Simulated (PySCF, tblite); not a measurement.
**C₃H₈GeS₃: geometry, infrared bands and NMR shifts**

Wanted: the infrared bands and NMR shifts of C₃H₈GeS₃ (`CC(=S)S[CH2][GeH2][SH]`), by calculation.

Computed with tblite 0.8.0 and PySCF 2.14.0, with density-fitted response routines of our own, on a single molecule in the gas phase. Atoms are numbered from 0 throughout.

### 1 The starting structure

15 atoms, charge 0, multiplicity 1; geometry from: force field or distance geometry start.

Bonds of the start (Å): C0–C1 1.53, C1–S2 1.44, C1–S3 1.79, S3–C4 1.81, C4–Ge5 1.93, Ge5–S6 2.21, C0–H7 1.09, C0–H8 1.11, C0–H9 1.13, C4–H10 1.13, C4–H11 1.11, Ge5–H12 1.56, Ge5–H13 1.55, S6–H14 1.42.

### 2 Relaxing the molecule with GFN2-xTB

The job: settings as JSON, then the geometry in Å.

```
{"job": {"kind": "relax", "xc": "GFN2-xTB", "basis": "xTB"}, "charge": 0, "multiplicity": 1}
C      2.720900    -0.587300     0.400900
C      1.427900     0.153900     0.074600
S      1.082400     1.307100     0.873500
S      0.406900    -0.441000    -1.264700
C     -1.026700     0.660600    -1.331400
Ge    -2.147600     0.502100     0.234700
S     -2.831800    -1.571800     0.591300
H      3.532000    -0.120900    -0.149800
H      2.570400    -1.665300     0.197100
H      2.856500    -0.400000     1.510500
H     -1.575400     0.439800    -2.295600
H     -0.626600     1.693600    -1.341900
H     -1.361000     0.914800     1.521500
H     -3.322200     1.490800     0.031500
H     -1.710200    -2.368400     0.925900
```

Started as:

```
OMP_NUM_THREADS=1 python probes_run.py task.json out
```

One launch serves the whole session: the jobs run in the order shown.

**Question.** This job is followed by: GFN2-xTB harmonic vibrations, gas phase; GIAO PBE0/pcSseg-1 NMR shielding, non-relativistic, gas phase. Predict these results of the whole session: strongest single infrared mode (GFN2-xTB); zero-point energy (GFN2-xTB); 13C shifts against TMS (PBE0/pcSseg-1); 1H shifts against TMS (PBE0/pcSseg-1, means over atoms taken as alike); 33S shifts against CS2 (PBE0/pcSseg-1); 73Ge shifts against GeMe4 (PBE0/pcSseg-1).

As calculated:

```
                                                              quantity                        value
                             strongest single infrared mode (GFN2-xTB)        2031 cm⁻¹, 264 km/mol
                                          zero-point energy (GFN2-xTB)                59.4 kcal/mol
                                13C shifts against TMS (PBE0/pcSseg-1)        250.7, 38.1, 37.6 ppm
1H shifts against TMS (PBE0/pcSseg-1, means over atoms taken as alike)  5.16, 3.03, 2.54, -0.17 ppm
                                33S shifts against CS2 (PBE0/pcSseg-1)           679, 334, -227 ppm
                             73Ge shifts against GeMe4 (PBE0/pcSseg-1)                     -102 ppm
```

The optimisation took 166 steps and gained 1.688 eV; among the close pairs (by a distance rule), C1–S2 changed most, from 1.445 to 1.636 Å. The lowest mode is imaginary (27i cm⁻¹), so the xTB geometry is not a minimum. The strongest single mode, at 2031 cm⁻¹, moves mainly H13. GFN2-xTB is a fitted tight-binding method: band positions and strengths are rough. Its intensities can rank the bands wrongly. C1 (thiocarbonyl carbon) lies farthest downfield among carbon, at 250.7 ppm; the small n→π* gap of C=S deshields it strongly. At PBE0/pcSseg-1: Shielding is most anisotropic at S2 (span 1682 ppm, paramagnetic term -1235 ppm). Spin-orbit coupling is left out, which matters for shieldings and couplings at and beside the heavy atoms.

Wall time with 15 atoms in the input: PBE0/pcSseg-1 NMR shielding in PySCF, 82 s, on one thread of Arm Neoverse N1. Time covers all that its run computed. The hosts were shared, so times are rough.
